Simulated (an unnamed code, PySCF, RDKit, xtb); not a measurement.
# CH5KN+: a search for the lowest isomer, part 2 of 2

Only the formula CH5KN+ is given (charge +1). Aim: find the structure of lowest free energy at 298.15 K, then its properties.

xtb, the unnamed code and PySCF; isolated molecules. The steps go on from the part before.

## (12) Density, orbitals and dipole (PBE0/def2-TZVPD)

input.yaml

```yaml
crystal:
  periodic: [false, false, false]
  atoms:
    - symbol: C
      position_ang: [-2.346415, 2.409699, -1.240783]
    - symbol: K
      position_ang: [0.635897, 0.494819, -1.110002]
    - symbol: "N"
      position_ang: [-1.340821, 2.174488, -0.196832]
    - symbol: H
      position_ang: [-2.798687, 1.455539, -1.551458]
    - symbol: H
      position_ang: [-1.872704, 2.857857, -2.127490]
    - symbol: H
      position_ang: [-3.165911, 3.078405, -0.930218]
    - symbol: H
      position_ang: [-1.812584, 1.809829, 0.633325]
    - symbol: H
      position_ang: [-0.975758, 3.077541, 0.112882]
basis:
  gaussian: {orbitals: def2-TZVPD}
total_charge: 1
hamiltonian: {xc: pbe0}
output: {forces: true, orbitals: {seedname: orbitals}}
```

On the command line:

```bash
dft run input.yaml --threads 2 --pin off --max-ram 4350MiB --events-out events.jsonl --progress --plain --runs-dir runs
```

Log, cut to the lines that bear on the results:

```text
Warning: RAYON_NUM_THREADS=2 ignored (pool sized by the plan → 2); use --threads N
Functional definition: PBE0
  name "PBE0"
[...]
983 factors; their error is unknown
[...]
mean field -18922.48445525 eV, -695.3884776096 hartree, gradient 1.4e-5 eV, S^2 0.000000; 0 other end points of the search recorded, 0 dependent functions left out
[...]
reference -18922.48449256 eV, -695.3884789810 hartree; 18, 18 occupied and 137, 137 virtual orbitals, 983 factors
Total energy: -18922.48449256 eV, -695.3884789810 hartree
Atom 0 at    -2.346415     2.409699    -1.240783 Å, force    -0.314304     0.067967    -0.339851 eV/Å
Atom 1 at     0.635897     0.494819    -1.110002 Å, force     0.026059    -0.019463    -0.005490 eV/Å
Atom 2 at    -1.340821     2.174488    -0.196832 Å, force    -0.019930     0.166027     0.372372 eV/Å
Atom 3 at    -2.798687     1.455539    -1.551458 Å, force     0.131828     0.233756     0.105769 eV/Å
Atom 4 at    -1.872704     2.857857    -2.127490 Å, force    -0.096431    -0.111890     0.247827 eV/Å
Atom 5 at    -3.165911     3.078405    -0.930218 Å, force     0.233021    -0.176740    -0.055594 eV/Å
Atom 6 at    -1.812584     1.809829     0.633325 Å, force     0.104796     0.048850    -0.215316 eV/Å
Atom 7 at    -0.975758     3.077541     0.112882 Å, force    -0.065039    -0.208506    -0.109717 eV/Å
Dipole moment:     0.740577    -0.504322    -0.037713 e Å
```

It took 10 s on 2 threads of AMD EPYC (Zen 3), shared host.

## (13) Frequencies after a tight-binding relaxation (GFN2-xTB)

start.xyz

```xyz
8
c922a
C     -2.346415     2.409699    -1.240783
K      0.635897     0.494819    -1.110002
N     -1.340821     2.174488    -0.196832
H     -2.798687     1.455539    -1.551458
H     -1.872704     2.857857    -2.127490
H     -3.165911     3.078405    -0.930218
H     -1.812584     1.809829     0.633325
H     -0.975758     3.077541     0.112882
```

On the command line:

```bash
xtb start.xyz --gfn 2 --ohess tight --chrg 1
```

Log, cut to the lines that bear on the results:

```text
* xtb version 6.7.1
[...]
          :  # basis functions                  17          :
[...]
          :  # electrons                        14          :
[...]
          :  Hamiltonian                  GFN2-xTB          :
[...]
          :  net charge                          1          :
          :  unpaired electrons                  0          :
[...]
   *** convergence criteria satisfied after 21 iterations ***
[...]
   *** GEOMETRY OPTIMIZATION CONVERGED AFTER 7 ITERATIONS ***
[...]
   *** convergence criteria satisfied after 3 iterations ***
[...]
         ::                     SUMMARY                     ::
         :::::::::::::::::::::::::::::::::::::::::::::::::::::
         :: total energy              -7.439683983733 Eh    ::
         :: gradient norm              0.000063620862 Eh/a0 ::
         :: HOMO-LUMO gap              1.807839982461 eV    ::
         ::.................................................::
         :: SCC energy                -7.535366774505 Eh    ::
         :: -> isotropic ES            0.143116071546 Eh    ::
         :: -> anisotropic ES         -0.004171766494 Eh    ::
         :: -> anisotropic XC          0.007207566682 Eh    ::
         :: -> dispersion             -0.002252526124 Eh    ::
         :: repulsion energy           0.095682790772 Eh    ::
         :: add. restraining           0.000000000000 Eh    ::
         :: total charge               1.000000000000 e     ::
         :::::::::::::::::::::::::::::::::::::::::::::::::::::
[...]
         7        2.0000           -0.5541478             -15.0791 (HOMO)
         8                         -0.4877107             -13.2713 (LUMO)
[...]
     #   Z          covCN         q      C6AA      α(0)
     1   6 C        3.827    -0.062    21.674     6.624
     2  19 K        0.813     0.792   179.153    45.074
     3   7 N        3.270    -0.324    28.306     7.902
     4   1 H        0.925     0.072     2.068     2.249
     5   1 H        0.925     0.072     2.068     2.249
     6   1 H        0.924     0.071     2.074     2.252
     7   1 H        0.870     0.190     1.158     1.685
     8   1 H        0.870     0.190     1.158     1.685
[...]
          | TOTAL ENERGY               -7.439683983733 Eh   |
          | TOTAL ENTHALPY             -7.369727301304 Eh   |
          | TOTAL FREE ENERGY          -7.404915147232 Eh   |
          | GRADIENT NORM               0.000063619567 Eh/α |
[...]
```

## (14) Electronic excitations (TD-PBE0/def2-SVPD)

An in-house driver calls PySCF's response routines at TD-PBE0/def2-SVPD; it has no typed input.

Log:

```text
coarse grid: 7664 points
cycle   1  E = -695.1935233702  dE =  8.892e-02  |g| = 2.764e-01  |ddm| = 2.931e+00
cycle   2  E = -695.1876356267  dE =  5.888e-03  |g| = 3.290e-01  |ddm| = 1.456e+00
cycle   3  E = -695.2118758896  dE = -2.424e-02  |g| = 3.500e-02  |ddm| = 5.524e-01
cycle   4  E = -695.2121275502  dE = -2.517e-04  |g| = 1.001e-02  |ddm| = 4.140e-02
cycle   5  E = -695.2121490888  dE = -2.154e-05  |g| = 3.170e-03  |ddm| = 1.201e-02
cycle   6  E = -695.2121514889  dE = -2.400e-06  |g| = 2.773e-04  |ddm| = 5.467e-03
final grid: 61744 points
cycle   7  E = -695.2126506138  dE = -1.282e-05  |g| = 5.997e-03  |ddm| = 3.276e-02
cycle   8  E = -695.2126464869  dE =  4.127e-06  |g| = 7.397e-03  |ddm| = 1.785e-02
cycle   9  E = -695.2126593726  dE = -1.289e-05  |g| = 5.058e-04  |ddm| = 9.626e-03
cycle  10  E = -695.2126594276  dE = -5.500e-08  |g| = 1.118e-04  |ddm| = 6.175e-04
cycle  11  E = -695.2126594303  dE = -2.712e-09  |g| = 1.522e-05  |ddm| = 1.660e-04
cycle  12  E = -695.2126594304  dE = -5.502e-11  |g| = 1.351e-06  |ddm| = 3.051e-05
converged SCF energy = -695.2126594304

Static polarisability (au): isotropic 29.598, principal 27.207 28.971 32.616

Singlet excitations
state   eV       nm        f      main configurations
  1   6.1441    201.8   0.03130   H->L 0.97
  2   7.5226    164.8   0.00036   H->L+1 0.88
  3   7.7209    160.6   0.02508   H->L+2 0.90
  4   7.7260    160.5   0.00331   H->L+3 0.97
  5   8.6949    142.6   0.00119   H-1->L 0.96
  6   8.9837    138.0   0.01810   H->L+4 0.85, H->L+6 0.11
  7   9.2175    134.5   0.03268   H->L+5 0.93
  8   9.3138    133.1   0.01049   H->L+7 0.81, H->L+11 0.12

Triplet excitations (Tamm-Dancoff, eV): 5.9473 7.3150 7.6095
```

The roots found:

```
excited state  energy (eV)  strength
            1        6.144    0.0313
            2        7.523    0.0004
            3        7.721    0.0251
            4        7.726    0.0033
            5        8.695    0.0012
            6        8.984    0.0181
            7        9.217    0.0327
            8        9.314    0.0105
```

## (15) NMR shieldings (GIAO PBE0/pcSseg-1)

An in-house driver calls PySCF's response routines at GIAO PBE0/pcSseg-1; it has no typed input.

Log:

```text
coarse grid: 7664 points
cycle   1  E = -695.2556395774  dE =  9.502e-02  |g| = 2.925e-01  |ddm| = 2.231e+00
cycle   2  E = -695.2497335088  dE =  5.906e-03  |g| = 3.435e-01  |ddm| = 4.550e-01
cycle   3  E = -695.2749595669  dE = -2.523e-02  |g| = 3.875e-02  |ddm| = 2.613e-01
cycle   4  E = -695.2752343305  dE = -2.748e-04  |g| = 1.088e-02  |ddm| = 2.807e-02
cycle   5  E = -695.2752573625  dE = -2.303e-05  |g| = 3.561e-03  |ddm| = 8.266e-03
cycle   6  E = -695.2752602500  dE = -2.888e-06  |g| = 3.833e-04  |ddm| = 2.423e-03
final grid: 61744 points
cycle   7  E = -695.2748125544  dE = -1.344e-05  |g| = 6.526e-03  |ddm| = 1.190e-02
cycle   8  E = -695.2748083102  dE =  4.244e-06  |g| = 7.827e-03  |ddm| = 9.933e-03
cycle   9  E = -695.2748221253  dE = -1.382e-05  |g| = 6.044e-04  |ddm| = 5.491e-03
cycle  10  E = -695.2748221871  dE = -6.176e-08  |g| = 1.875e-04  |ddm| = 4.315e-04
cycle  11  E = -695.2748221943  dE = -7.202e-09  |g| = 2.028e-05  |ddm| = 1.116e-04
cycle  12  E = -695.2748221944  dE = -8.458e-11  |g| = 3.635e-06  |ddm| = 1.952e-05
converged SCF energy = -695.2748221944

GIAO shielding tensors (ppm)
atom      isotropic    diamagn.    paramagn.     s11        s22        s33       span
  0 C      154.273     239.450     -85.177    134.804    141.601    186.414     51.610
  1 K     1284.315    1328.017     -43.703   1256.035   1270.117   1326.792     70.757
  2 N      240.092     315.883     -75.791    218.436    240.025    261.815     43.379
  3 H       28.820      27.276       1.544     24.798     27.076     34.588      9.790
  4 H       28.821      25.943       2.878     24.798     27.077     34.588      9.790
  5 H       28.098      23.065       5.033     23.228     25.813     35.253     12.025
  6 H       30.391      31.185      -0.794     23.986     27.213     39.973     15.988
  7 H       30.391      29.367       1.023     23.986     27.213     39.973     15.988
```

Isotropic shieldings (absolute, not shifts):

```
atoms  shielding (ppm)
   C1            154.3
   K2           1284.3
   N3            240.1
   H4            28.82
   H5            28.82
   H6            28.10
   H7            30.39
   H8            30.39
```

## (16) One electron fewer at the same geometry (PBE0/def2-TZVPD)

input.yaml

```yaml
crystal:
  periodic: [false, false, false]
  atoms:
    - {symbol: C, position_ang: [-2.346415, 2.409699, -1.240783]}
    - {symbol: K, position_ang: [0.635897, 0.494819, -1.110002]}
    - {symbol: "N", position_ang: [-1.340821, 2.174488, -0.196832]}
    - {symbol: H, position_ang: [-2.798687, 1.455539, -1.551458]}
    - {symbol: H, position_ang: [-1.872704, 2.857857, -2.127490]}
    - {symbol: H, position_ang: [-3.165911, 3.078405, -0.930218]}
    - {symbol: H, position_ang: [-1.812584, 1.809829, 0.633325]}
    - {symbol: H, position_ang: [-0.975758, 3.077541, 0.112882]}
basis:
  gaussian:
    orbitals: def2-TZVPD
total_charge: 2
hamiltonian:
  xc: {name: PBE0}
magnetization:
  spin_polarized: true
  initial_magnetization: 1
```

On the command line:

```bash
dft run input.yaml --threads 2 --pin off --max-ram 4350MiB --events-out events.jsonl --progress --plain --runs-dir runs
```

Log:

```text
Warning: RAYON_NUM_THREADS=2 ignored (pool sized by the plan → 2); use --threads N
Functional definition: PBE0
  name "PBE0"
  parameter a = 0.25
  parameter kappa = 0.804
  parameter beta = 0.06672455060314922
  exchange = (1 - a)*pbe_x(kappa = kappa, mu = beta*pi^2/3) + a*exact_x
  correlation = pbe_c(beta = beta)
983 factors; their error is unknown
mean field evaluation 1: about -18859.7225 eV, gradient 8.9e1 eV
mean field evaluation 2: about -18669.4012 eV, gradient 1.5e2 eV
mean field evaluation 4: about -18906.9841 eV, gradient 1.4e1 eV
mean field evaluation 8: about -18907.8821 eV, gradient 1.4e-1 eV
mean field evaluation 16: about -18907.9579 eV, gradient 6.4e-4 eV
mean field -18907.95792277 eV, -694.8546373875 hartree, gradient 3.9e-5 eV, S^2 0.754985; 0 other end points of the search recorded, 0 dependent functions left out
reference -18907.95795324 eV, -694.8546385074 hartree; 18, 17 occupied and 137, 138 virtual orbitals, 983 factors
Total energy: -18907.95795324 eV, -694.8546385074 hartree
```

Wall time 21 s (2 threads of AMD EPYC (Zen 3), shared host).

Difference from the parent: 14.53 eV.

## (17) One electron more at the same geometry (PBE0/def2-TZVPD)

Edit input.yaml of step 16 so:

```diff
@@ -12,9 +12,5 @@
 basis:
-  gaussian:
-    orbitals: def2-TZVPD
-total_charge: 2
-hamiltonian:
-  xc: {name: PBE0}
-magnetization:
-  spin_polarized: true
-  initial_magnetization: 1
+  gaussian: {orbitals: def2-TZVPD}
+hamiltonian: {xc: {name: PBE0}}
+magnetization: {spin_polarized: true, initial_magnetization: 1}
+scf: {lower_state_search: off}
```

On the command line:

```bash
dft run input.yaml --threads 2 --pin off --max-ram 4350MiB --events-out events.jsonl --progress --plain --runs-dir runs
```

Log, cut to the lines that bear on the results:

```text
Warning: RAYON_NUM_THREADS=2 ignored (pool sized by the plan → 2); use --threads N
Functional definition: PBE0
  name "PBE0"
[...]
983 factors; their error is unknown
[...]
mean field -18926.23642019 eV, -695.5263597782 hartree, gradient 6.1e-6 eV, S^2 0.750088; 0 other end points of the search recorded, 0 dependent functions left out
reference -18926.23647871 eV, -695.5263619289 hartree; 19, 18 occupied and 136, 137 virtual orbitals, 983 factors
Total energy: -18926.23647871 eV, -695.5263619289 hartree
Checks for a lower state left out: stability, starts, cluster_reference, orbital_swaps, neighbouring_geometries, increment
```

Run time: 13 s. Hardware: 2 threads of AMD EPYC (Zen 3), shared host.

Parent less the species with the added electron: 3.75 eV.

## (18) The triplet at the same geometry (PBE0/def2-TZVPD)

Edit input.yaml of step 17 so:

```diff
@@ -12,5 +12,9 @@
 basis:
-  gaussian: {orbitals: def2-TZVPD}
-hamiltonian: {xc: {name: PBE0}}
-magnetization: {spin_polarized: true, initial_magnetization: 1}
-scf: {lower_state_search: off}
+  gaussian:
+    orbitals: def2-TZVPD
+total_charge: 1
+magnetization:
+  spin_polarized: true
+  initial_magnetization: 2
+hamiltonian:
+  xc: pbe0
```

On the command line:

```bash
dft run input.yaml --threads 2 --pin off --max-ram 4350MiB --events-out events.jsonl --progress --plain --runs-dir runs
```

Log:

```text
Warning: RAYON_NUM_THREADS=2 ignored (pool sized by the plan → 2); use --threads N
Functional definition: PBE0
  name "PBE0"
  parameter a = 0.25
  parameter kappa = 0.804
  parameter beta = 0.06672455060314922
  exchange = (1 - a)*pbe_x(kappa = kappa, mu = beta*pi^2/3) + a*exact_x
  correlation = pbe_c(beta = beta)
983 factors; their error is unknown
mean field evaluation 1: about -18893.0473 eV, gradient 6.7e1 eV
mean field evaluation 2: about -18865.9800 eV, gradient 9.8e1 eV
mean field evaluation 4: about -18915.5497 eV, gradient 1.1e1 eV
mean field evaluation 8: about -18916.1310 eV, gradient 1.6e-1 eV
mean field evaluation 16: about -18916.2058 eV, gradient 5.2e-4 eV
mean field -18916.20584207 eV, -695.1577428314 hartree, gradient 6.5e-5 eV, S^2 2.004277; 0 other end points of the search recorded, 0 dependent functions left out
reference -18916.20590815 eV, -695.1577452597 hartree; 19, 17 occupied and 136, 138 virtual orbitals, 983 factors
Total energy: -18916.20590815 eV, -695.1577452597 hartree
```

Run time: 18 s. Hardware: 2 threads of AMD EPYC (Zen 3), shared host.

It lies 6.28 eV above the singlet.

## (19) Stability of the closed-shell solution (PBE0/def2-SVP)

calc.py

```python
from pyscf import gto, dft

mol = gto.M(
    atom=[
    ('C', (-2.346415, 2.409699, -1.240783)),
    ('K', (0.635897, 0.494819, -1.110002)),
    ('N', (-1.340821, 2.174488, -0.196832)),
    ('H', (-2.798687, 1.455539, -1.551458)),
    ('H', (-1.872704, 2.857857, -2.127490)),
    ('H', (-3.165911, 3.078405, -0.930218)),
    ('H', (-1.812584, 1.809829, 0.633325)),
    ('H', (-0.975758, 3.077541, 0.112882)),
],
    verbose=3,
    basis='def2-svp',
    max_memory=3100,
    charge=1,
)

mf = dft.RKS(mol, xc='pbe0')
mf = mf.density_fit(auxbasis='def2-universal-jkfit')
mf.max_cycle = 100
mf.grids.level = 3
mf.kernel()
if not mf.converged:
    mf = mf.newton().run(mf.mo_coeff, mf.mo_occ)

e_tot = mf.e_tot
print('E = %.10f Eh' % e_tot)
mo_i, mo_e, stable_i, stable_e = mf.stability(internal=True, external=True, return_status=True)
print('stable: internal', stable_i, 'external', stable_e)
```

On the command line:

```bash
OMP_NUM_THREADS=2 python calc.py
```

Log:

```text
converged SCF energy = -695.205674598674
E = -695.2056745987 Eh
<class 'pyscf.df.df_jk.DFRKS'> wavefunction is stable in the internal stability analysis
<class 'pyscf.df.df_jk.DFRKS'> wavefunction is stable in the real -> complex stability analysis
<class 'pyscf.df.df_jk.DFRKS'> wavefunction is stable in the RHF/RKS -> UHF/UKS stability analysis
stable: internal True external True
```

## (20) What came out

This closing draws on all 2 parts.

| quantity | value |
| --- | --- |
| lowest structure found | C[NH2+][K], singlet, Cs |
| next finalist | [NH3+][CH2][K], singlet, 47.9 kcal/mol higher in G |
| share at equilibrium, among the finalists | 100.0 % |
| funnel | 9 starts, 7 minima at GFN2-xTB, 7 screening runs, 3 relaxed, 2 ranked |
| harmonic wavenumbers, lowest and highest (PBE0-D3(BJ)/def2-SVP) | 94 and 3573 cm⁻¹ |
| rotational constants, same geometry | 0.9191, 0.09501, 0.08873 cm⁻¹ |
| HOMO energy (PBE0/def2-TZVPD) | -11.94 eV |
| LUMO energy (PBE0/def2-TZVPD) | -4.78 eV |
| HOMO–LUMO gap (PBE0/def2-TZVPD) | 7.15 eV |
| lowest excitation (TD-PBE0/def2-SVPD) | 6.14 eV (f = 0.031) |
| strongest of the states computed, same level | 9.22 eV (f = 0.033) |
| lowest triplet excitation, same level, Tamm-Dancoff | 5.95 eV |
| vertical ionisation energy | 14.53 eV |
| vertical recombination energy (electron added) | 3.75 eV |
| vertical triplet less singlet | +6.28 eV |

**Reading.** `C[NH2+][K]` comes out lowest. Among the finalists first place is clear (47.9 kcal/mol); structures outside the list aren't covered. GFN2-xTB, HF/STO-3G, r2SCAN-D4/def2-SVP, PBE0-D3(BJ)/def2-SVP, HF/def2-TZVPP and MP2/def2-TZVPP already put its bonding pattern lowest among the structures in one piece. Lowest found is not proven lowest: the search is finite, and each finalist counts with one conformer. Patterns outside the rules of the enumeration were met only by chance. Bonds to the alkali or alkaline-earth atom are largely ionic, and its place along soft bends is ill-defined.
